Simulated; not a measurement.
# CaCo2: a trial structure relaxed, part 2 of 4

Where does CaCo2 go from the start given, fluorite type (Fm-3m, No. 225)?

DFT PBE, scalar-relativistic, plane waves, PAW.

### 4 The relaxation

input.yaml reads:

```yaml
crystal:
  lattice:
    - [0.0, 3.0959247015, 3.0959247015]
    - [3.0959247015, 0.0, 3.0959247015]
    - [3.0959247015, 3.0959247015, 0.0]
  atoms:
    - { symbol: Ca, position: [0.0, 0.0, 0.0] }
    - { symbol: Co, position: [0.25, 0.25, 0.25], spin: 1.65 }
    - { symbol: Co, position: [0.75, 0.75, 0.75], spin: 1.65 }
basis:
  ecutwfc: 420
kpoints:
  mp_grid: { grid: [14, 14, 14] }
hamiltonian:
  xc: pbe
scf:
  occupations: { method: gaussian, width: 0.1 }
output:
  forces: true
  stress: true
  eigenvalues: true
  populations: true
  write_density: true
  write_potential: true
  elf: true
  volumetric_format: npy
magnetization:
  spin_polarized: true
relax:
  adjacent_minimum: "off"
  f_tol: 0.01
  max_steps: 80
  cell: { stress_tol: 0.05 }
```

The run is started by

```sh
> dft run input.yaml --threads 1 --pin off --max-ram 2560MiB --backend cpu --events-out ev --progress --plain --runs-dir out
```

What it wrote:

```text
Warning: RAYON_NUM_THREADS=1 ignored (pool sized by the plan → 1); use --threads N
Engine: dft, x86_64-unknown-linux-gnu
Pseudopotentials: kind: paw
Pseudopotential: Ca, paw, valence charge 10, recommended cutoff 420 eV (normal), Ca.paw
Pseudopotential: Co, paw, valence charge 17, recommended cutoff 420 eV (normal), Co.paw
Functional definition: PBE
  parameter kappa = 0.804
  parameter beta = 0.06672455060314922
  exchange = pbe_x(kappa = kappa, mu = beta*pi^2/3)
  correlation = pbe_c(beta = beta)
Crystal: 3 atoms, lattice volume = 59.347 Å³
Basis set: ecut = 420 eV, 1211 PW (Γ), exchange–correlation on 60×60×60 points (8 copies of the dense FFT grid, shifted against one another)
Bands: 29, of which v1, the nominal top of the filled ones, is band 22 counted from 1 (21 counted from 0)
Symmetry: 48 space group operations
Space group: Fm-3m (ITA 225), of the structure as read, at distance tolerance 3.9e-5 Å
Magnetic group: BNS 225.116 (UNI 1618), of the structure as read, at distance tolerance 3.9e-5 Å
k-points: 104 of 2744
Non-local potential: Ca, projectors of the file, l = 0: 3, l = 1: 2, l = 2: 2
Non-local potential: Co, projectors of the file, l = 0: 3, l = 1: 2, l = 2: 3, l = 3: 1
PAW form: soft (Blöchl's): semilocal exchange-correlation on the pseudo side does not see the compensation charge
PAW one-centre angular grid: Ca, 110 points (default); XC on 64 Gauss nodes
PAW one-centre angular grid: Co, 590 points (default); XC on 64 Gauss nodes
Initial density: superposition of atomic densities (chi_scale 0.1, normalization cell, long waves kept (reshape's long-wave potential 0.00 eV rms))
Starting moments: Σ|m| = 3.3 μB on 2 of 3 sites
Initial wavefunctions: pseudopotential atomic-orbital guess
Functional: x = pbe(κ = 0.804, μ = 0.2195149727645171), c = pbe(β = 0.06672455060314922)
SCF iter   1: F=—  HF=-12065.090450 eV  |F-HF|=—  |Δ(HF+E_count)|=         —  Δρ=7.58e-2 (↑3.78e-2 ↓7.58e-2)  dr2=6.32e0  dr2_m=2.27e-1  M=3.292 μB ∫|m|=3.753 μB  β_m=0.30  ethr=3.10e-3  ⟨swp⟩=7.9  Hψ=29704  notcnv=0
Mixer restart at iter 1: flushing history
preconditioner: auto → Kerker (q_TF=auto, 2.596 Å⁻¹)  [metal: Δε(μ)=0.005 eV  Ē_g=8.628 eV  σ=0.100 eV  W_gap=0.03  n_scr=14 (ndim 8)  ℏωp=24.6 eV  f_vac=0.000  D(μ)=7.65/eV (n_scr^D=112)]
spin=Collinear: Kerker preconditioning applied to the charge; magnetization (m = ρ↑ − ρ↓) channel mixes plain (no charge-response kernel on spin).
SCF iter   2: F=—  HF=-12063.276414 eV  |F-HF|=—  |Δ(HF+E_count)|=    1.81e0  Δρ=2.27e-2 (↑2.27e-2 ↓1.72e-2)  dr2=5.45e-1  dr2_m=1.52e-1  M=3.296 μB ∫|m|=3.721 μB  β_m=0.31  ethr=3.10e-3  ⟨swp⟩=2.3  Hψ=11127  notcnv=0  defer=237
SCF iter   3: F=—  HF=-12063.706307 eV  |F-HF|=—  |Δ(HF+E_count)|=   4.30e-1  Δρ=1.96e-2 (↑1.96e-2 ↓7.75e-3)  dr2=3.20e-1  dr2_m=5.91e-2  M=3.253 μB ∫|m|=3.696 μB  β_m=0.64  ethr=1.24e-3  ⟨swp⟩=2.6  Hψ=9405  notcnv=0  defer=244
SCF iter   4: F=—  HF=-12064.654769 eV  |F-HF|=—  |Δ(HF+E_count)|=   9.48e-1  Δρ=1.99e-2 (↑1.13e-2 ↓1.99e-2)  dr2=4.88e-1  dr2_m=1.27e-2  M=3.008 μB ∫|m|=3.547 μB  β_m=0.82  ethr=7.26e-4  ⟨swp⟩=2.1  Hψ=9337  notcnv=0  defer=244
SCF iter   5: F=—  HF=-12064.821878 eV  |F-HF|=—  |Δ(HF+E_count)|=   1.67e-1  Δρ=7.29e-3 (↑3.00e-3 ↓7.29e-3)  dr2=4.42e-2  dr2_m=1.05e-2  M=2.790 μB ∫|m|=3.388 μB  β_m=0.91  ethr=7.26e-4  ⟨swp⟩=2.0  Hψ=10208  notcnv=0  defer=258
SCF iter   6: F=—  HF=-12064.841226 eV  |F-HF|=—  |Δ(HF+E_count)|=         —  Δρ=5.83e-3 (↑1.62e-3 ↓5.83e-3)  dr2=1.61e-2  dr2_m=6.84e-3  M=2.684 μB ∫|m|=3.263 μB  β_m=0.91  ethr=1.00e-4  ⟨swp⟩=2.2  Hψ=9378  notcnv=0  defer=280
Mixer restart at iter 6: flushing history
SCF iter   7: F=—  HF=-12064.848434 eV  |F-HF|=—  |Δ(HF+E_count)|=   7.21e-3  Δρ=4.21e-3 (↑4.21e-3 ↓1.47e-3)  dr2=7.83e-3  dr2_m=1.34e-3  M=2.669 μB ∫|m|=3.240 μB  β_m=0.91  ethr=3.67e-5  ⟨swp⟩=2.6  Hψ=10497  notcnv=0  defer=280
SCF iter   8: F=—  HF=-12064.848307 eV  |F-HF|=—  |Δ(HF+E_count)|=   1.27e-4  Δρ=4.77e-3 (↑3.10e-3 ↓4.77e-3)  dr2=2.45e-2  dr2_m=4.12e-4  M=2.659 μB ∫|m|=3.220 μB  β_m=0.71  ethr=1.78e-5  ⟨swp⟩=2.0  Hψ=12411  notcnv=0  defer=279
SCF iter   9: F=—  HF=-12064.844430 eV  |F-HF|=—  |Δ(HF+E_count)|=   3.88e-3  Δρ=1.26e-3 (↑6.39e-4 ↓1.26e-3)  dr2=1.18e-3  dr2_m=6.84e-5  M=2.659 μB ∫|m|=3.217 μB  β_m=0.86  ethr=1.78e-5  ⟨swp⟩=2.2  Hψ=12136  notcnv=0  defer=280
SCF iter  10: F=—  HF=-12064.844930 eV  |F-HF|=—  |Δ(HF+E_count)|=   5.00e-4  Δρ=5.52e-4 (↑3.67e-4 ↓5.52e-4)  dr2=3.57e-4  dr2_m=6.24e-6  M=2.665 μB ∫|m|=3.226 μB  β_m=0.93  ethr=2.69e-6  ⟨swp⟩=2.0  Hψ=7840  notcnv=0  defer=279
SCF iter  11: F=—  HF=-12064.844908 eV  |F-HF|=—  |Δ(HF+E_count)|=   2.14e-5  Δρ=3.84e-4 (↑2.22e-4 ↓3.84e-4)  dr2=1.60e-4  dr2_m=4.09e-6  M=2.665 μB ∫|m|=3.226 μB  β_m=0.96  ethr=8.12e-7  ⟨swp⟩=2.2  Hψ=8749  notcnv=0  defer=279
SCF iter  12: F=—  HF=-12064.844910 eV  |F-HF|=—  |Δ(HF+E_count)|=   1.62e-6  Δρ=6.34e-5 (↑6.34e-5 ↓3.51e-5)  dr2=5.65e-6  dr2_m=2.45e-7  M=2.665 μB ∫|m|=3.226 μB  β_m=0.87  ethr=3.63e-7  ⟨swp⟩=2.0  Hψ=7551  notcnv=0  defer=279
SCF iter  13: F=—  HF=-12064.844910 eV  |F-HF|=—  |Δ(HF+E_count)|=   4.55e-7  Δρ=1.54e-5 (↑1.54e-5 ↓1.39e-5)  dr2=4.07e-7  dr2_m=6.14e-8  M=2.665 μB ∫|m|=3.226 μB  β_m=0.94  ethr=1.28e-8  ⟨swp⟩=2.0  Hψ=8033  notcnv=0  defer=279
SCF iter  14: F=—  HF=-12064.844910 eV  |F-HF|=—  |Δ(HF+E_count)|=   1.64e-7  Δρ=9.73e-6 (↑4.80e-6 ↓9.73e-6)  dr2=9.56e-8  dr2_m=3.78e-9  M=2.665 μB ∫|m|=3.226 μB  β_m=0.97  ethr=9.25e-10  ⟨swp⟩=2.0  Hψ=8131  notcnv=0  defer=279
SCF iter  15: F=-12064.844910 eV  HF=-12064.844910 eV  |F-HF|=1.64e-11  |Δ(HF+E_count)|=   1.72e-8  Δρ=5.76e-7 (↑5.76e-7 ↓5.54e-7)  dr2=4.92e-10  dr2_m=4.51e-12  M=2.665 μB ∫|m|=3.226 μB  ethr=2.17e-10  ⟨swp⟩=10.9  Hψ=37947  notcnv=0
the search or the solves at the SCF's close seem to have found levels that the self-consistency loop had missed (the run counts 1). By its estimate they hold under 1e-12 electrons; where the run keeps them, the occupations were computed again with them
SCF 1 converged in 15 iterations: F = -12064.844910 eV  dr2 = 4.92e-10
relax step   1: F+E_penalty+E_count = -12064.84491040 eV  Δ(F+E_penalty+E_count) = +0.000e0 eV  max|allowed force component| = 3.392e-17 eV/Å  Δτ_max = 0.0000 Å  P = +0.226 GPa  Ω = 59.347 Å³  (15 SCF iters, dr2 threshold 1.00e-7 eV, accepted)
[... 16 lines left out ...]
relax step   2: F+E_penalty+E_count = -12064.84504234 eV  Δ(F+E_penalty+E_count) = -1.319e-4 eV  max|allowed force component| = 1.357e-16 eV/Å  Δτ_max = 0.0000 Å  P = +0.074 GPa  Ω = 59.575 Å³  energy of the carried Pulay correction = -8.081e-5 eV  (8 SCF iters, dr2 threshold 1.28e-7 eV, accepted)
[... 13 lines left out ...]
relax step   3: F+E_penalty+E_count = -12064.84502891 eV  Δ(F+E_penalty+E_count) = +1.343e-5 eV  max|allowed force component| = 1.573e-16 eV/Å  Δτ_max = 0.0000 Å  P = +0.001 GPa  Ω = 59.686 Å³  energy of the carried Pulay correction = -1.200e-4 eV  (8 SCF iters, dr2 threshold 1.35e-8 eV, accepted)
[... 14 lines left out ...]
relax step   4: F+E_penalty+E_count = -12064.84515407 eV  Δ(F+E_penalty+E_count) = -1.252e-4 eV  max|allowed force component| = 1.812e-16 eV/Å  Δτ_max = 0.0000 Å  P = +0.003 GPa  Ω = 59.686 Å³  stress off target by 2.52e-3 GPa  SCF on the basis re-selected at this cell (its energy is not comparable with the rows above)  (9 SCF iters)
basis re-selected at this cell: Δ(F+E_penalty+E_count) = -1.252e-4 eV, ΔP = +0.002 GPa vs the last step (what re-selecting the basis moved, of the pressure what is left beyond the Pulay correction that the steps carried, after the strain that the cell walked since its last selection, with what the two solves' SCF thresholds leave and, on support functions, any second-order correction that the steps lacked; it is no measure of the basis error at this ecutwfc). This SCF's stress stands 2.52e-3 GPa from its target on what of the cell is left free (relax.cell.stress_tol is 5.00e-2 GPa) and its largest allowed force component is 1.81e-16 eV/Å (relax.f_tol is 1.00e-2 eV/Å): within both
SCF converged after 9 iterations
Magnetization: 2.6735 μB (23.3368 up, 20.6632 down)
Absolute magnetization: 3.2413 μB (∫|ρ↑−ρ↓|, with the PAW one-centre terms)
Spin contamination: 0.1249 ħ² per cell (⟨S²⟩ above its minimum at these occupations)
Per-site moments (μB) at R_I (Å): [(-0.0924016617146487, 1.108074232928322), (1.4734609133561354, 1.108074232928322), (1.473460913356135, 1.108074232928322)]
Free energy (F): -12064.845154 eV
Harris-Foulkes:  -12064.845154 eV  (|F-HF|=2.18e-11)
Internal energy: -12064.798049 eV  (E = F + TS)
E sigma→0 (E₀):  -12064.821601 eV
Entropy (-TS):   -0.047105 eV (-15.702 meV/atom)
Fermi energy:    9.308301 eV
--- Per-component energies (eV) ---
  E_band       = -889.825441
  E_kinetic    = 1186.797795
  E_local      = -8412.835068  (includes V_loc(G=0)·N_el)
  E_nonlocal   = 993.578416
  E_hartree    = 3493.033041
  E_xc         = -449.737301
  E_vxc        = -574.014810  (∫ρ·V_xc dr)
  E_paw        = -3904.008894  (= ΣΔE_a)
  E_vpaw       = -1069.417410  (= ΣTr[D̂ρ^β])
  E_aug_tail   = 0.000143  (compensation charges beyond the density's cutoff)
  E_ewald      = -4971.626182
  E_smearing   = -0.047105  (= −TS)
  E_closure    = 0.000000  (closes the sum)
  Σ components = -12064.845154   (vs F -12064.845154, Δ=0.00e0)
--- Forces (eV/Å), atoms counted from 1 ---
  atom   1  Ca    -0.00000000     0.00000000     0.00000000
  atom   2  Co    -0.00000000    -0.00000000    -0.00000000
  atom   3  Co     0.00000000     0.00000000     0.00000000
  max |Σ_I F_I| component: 1.85e-17 eV/Å
--- Stress (GPa, compression-positive) ---
        0.002521       0.000000       0.000000
        0.000000       0.002521       0.000000
       -0.000000       0.000000       0.002521
  P = ⅓ Tr σ = 0.0025 GPa (0.025 kbar)
--- Band table (eV; the first three rows and the last of 208) ---
  k-point 0 ↑: bands = ["-85.8113", "-85.8092", "-49.1330", "-49.1330", "-49.1330", "-49.1218", "-49.1218", "-49.1218", "-30.1149", "-11.2595", "-11.2595", "-11.2595", "4.1187", "6.8870", "6.8870", "7.3862", "7.3862", "7.3862", "8.0174", "8.0174", "8.0174", "8.4998", "8.4998", "11.3099", "11.3099", "11.3099", "14.6786", "14.6786", "16.1374"]
[... 3 lines left out ...]
--- Relaxed structure (3 steps of the walk, 3 accepted, 1 SCFs on fresh bases) ---
  F+E_penalty+E_count = -12064.84515407 eV   max|allowed force component| = 1.812e-16 eV/Å   (the final SCF, on the basis selected at the relaxed cell)
  cell:  # Å, volume = 59.6860 Å³
    - [2.993531069326159e-34, 3.1018034262460836, 3.1018034262460836]
    - [3.1018034262460836, -4.4584505287836425e-35, 3.1018034262460836]
    - [3.1018034262460836, 3.1018034262460836, 3.5667604230269127e-34]
  atoms:
    - { symbol: Ca, position: [2.700023981568633e-34, -1.1534502449261202e-34, 2.1211388399203172e-34] }
    - { symbol: Co, position: [0.25, 0.25, 0.25] }
    - { symbol: Co, position: [0.75, 0.75, 0.75] }
--- Löwdin populations: 3 sites ---
  site symbol       q [e]    m [muB]
     0     Ca      8.8022    -0.0152
     1     Co     17.1458     1.4601
     2     Co     17.1458     1.4601
  spilling = 0.020595 (of n_electrons = 44.000000)
```

Wall time 74 s (1 thread of Intel Xeon 6975P-C (Granite Rapids), shared host); peak memory 0.57 GiB.

Step by step:

| step | energy from step 1 (eV/cell) | largest force component (eV/Å) | pressure (GPa) | volume (Å³) |
| --- | --- | --- | --- | --- |
| 1 | 0.0000 | 0.0000 | 0.23 | 59.35 |
| 2 | -0.0001 | 0.0000 | 0.07 | 59.58 |
| 3 | -0.0001 | 0.0000 | 0.00 | 59.69 |
| 4 | -0.0002 | 0.0000 | 0.00 | 59.69 |

Step 1 is the start. Step 4 repeats the geometry before it on a plane-wave basis chosen anew for that cell, so its energy need not be comparable with the rows above.

Lengths and angles in the start's conventional setting:

|  | before | after | change |
| --- | --- | --- | --- |
| a (Å) | 6.192 | 6.204 | +0.2 % |
| b (Å) | 6.192 | 6.204 | +0.2 % |
| c (Å) | 6.192 | 6.204 | +0.2 % |
| volume (Å³/atom) | 19.78 | 19.90 | +0.6 % |
| shortest distance (Å) | 2.681 | 2.686 | +0.2 % |
| space group (0.01 Å) | Fm-3m | Fm-3m | same |

Forces and stress were held to the start's 48 operations: a distortion of lower symmetry was not tested.

Site by site:

| atom | moment in the atom's sphere (μB) | Löwdin electrons |
| --- | --- | --- |
| Ca1 | -0.09 | 8.80 |
| Co2 | 1.47 | 17.15 |
| Co3 | 1.47 | 17.15 |

The Löwdin counts miss 0.91 of the 44 electrons, which the atomic orbitals do not span, so they are no charges.

The maps below are laid out on this run's own conventional cell (a, b, c = 6.204, 6.204, 6.204 Å).

Density in a lattice plane of the grid's cell (edges 6.20 and 6.20 Å, at 0.250 of the third edge), which holds Co.

Ten even steps from '0' (0.08 e/Å³) to '9' (47.06 e/Å³):
```
000000000000000000000000
000000000000000000000000
000000000000000000000000
000003530000000003530000
000016961000000016961000
000003530000000003530000
000000000000000000000000
000000000000000000000000
000000000000000000000000
000000000000000000000000
000000000000000000000000
000000000000000000000000
000000000000000000000000
000003530000000003530000
000016961000000016961000
000003530000000003530000
000000000000000000000000
000000000000000000000000
000000000000000000000000
000000000000000000000000
```
Columns run along the first of these edges and rows up along the second, over one cell in 24 and 20 even steps from the bottom left corner. Atoms in the plane (fractional): Co at (0.25, 0.25), Co at (0.75, 0.75), Co at (0.25, 0.75), Co at (0.75, 0.25).

ELF in the same plane.

Ten even steps from ' ' (0.08) to '@' (0.98):
```
    ..::::::::::::....      ..::::::::::::::..  
..........      ..................      ........
::::..  ..::--::..  ..::::::..  ..::--::..  ..::
--::....--##%%##--....::--::....--##%%##--....::
--::....++@@@@@@++....::--::....++@@@@@@++....::
--::....--##%%##--....::--::....--##%%##--....::
::::..  ..::--::..  ..::::::..  ..::--::..  ..::
..........      ..................      ........
    ..::::::::::::::..      ....::::::::::::..  
    ..::----------::..      ..::----------::..  
    ..::::::::::::::..      ..::::::::::::....  
..........      ..................      ........
::::..  ..::--::..  ..::::::..  ..::--::..  ..::
--::....--##%%##--....::--::....--##%%##--....::
--::....++@@@@@@++....::--::....++@@@@@@++....::
--::....--##%%##--....::--::....--##%%##--....::
::::..  ..::--::..  ..::::::..  ..::--::..  ..::
..........      ..................      ........
    ....::::::::::::..      ..::::::::::::::..  
    ..::----------::..      ..::----------::..  
```
Columns run along the first of these edges and rows up along the second, over one cell in 24 and 20 even steps from the bottom left corner. Atoms in the plane (fractional): Co at (0.25, 0.25), Co at (0.75, 0.75), Co at (0.25, 0.75), Co at (0.75, 0.25).

Both are smooth fields of the valence electrons: close to the nuclei they are not physical.

Spin density (up less down) in a lattice plane of the grid's cell (edges 6.20 and 6.20 Å, at 0.250 of the third edge), which holds Co.

Values in e/Å³, 12 rows by 12 columns:
```
-0.01  0.00  0.01  0.02  0.01  0.00 -0.01  0.00  0.01  0.02  0.01  0.00
-0.01  0.01  0.19  0.67  0.19  0.01 -0.01  0.01  0.19  0.67  0.19  0.01
-0.01  0.02  0.67  4.92  0.67  0.02 -0.01  0.02  0.67  4.92  0.67  0.02
-0.01  0.01  0.19  0.67  0.19  0.01 -0.01  0.01  0.19  0.67  0.19  0.01
-0.01  0.00  0.01  0.02  0.01  0.00 -0.01  0.00  0.01  0.02  0.01  0.00
-0.01 -0.01 -0.01 -0.01 -0.01 -0.01 -0.01 -0.01 -0.01 -0.01 -0.01 -0.01
-0.01  0.00  0.01  0.02  0.01  0.00 -0.01  0.00  0.01  0.02  0.01  0.00
-0.01  0.01  0.19  0.67  0.19  0.01 -0.01  0.01  0.19  0.67  0.19  0.01
-0.01  0.02  0.67  4.92  0.67  0.02 -0.01  0.02  0.67  4.92  0.67  0.02
-0.01  0.01  0.19  0.67  0.19  0.01 -0.01  0.01  0.19  0.67  0.19  0.01
-0.01  0.00  0.01  0.02  0.01  0.00 -0.01  0.00  0.01  0.02  0.01  0.00
-0.01 -0.01 -0.01 -0.01 -0.01 -0.01 -0.01 -0.01 -0.01 -0.01 -0.01 -0.01
```
Columns run along the first of these edges and rows up along the second, over one cell in 12 and 12 even steps from the bottom left corner. Atoms in the plane (fractional): Co at (0.25, 0.25), Co at (0.75, 0.75), Co at (0.25, 0.75), Co at (0.75, 0.25).

(Part 2 of 4 ends here.)
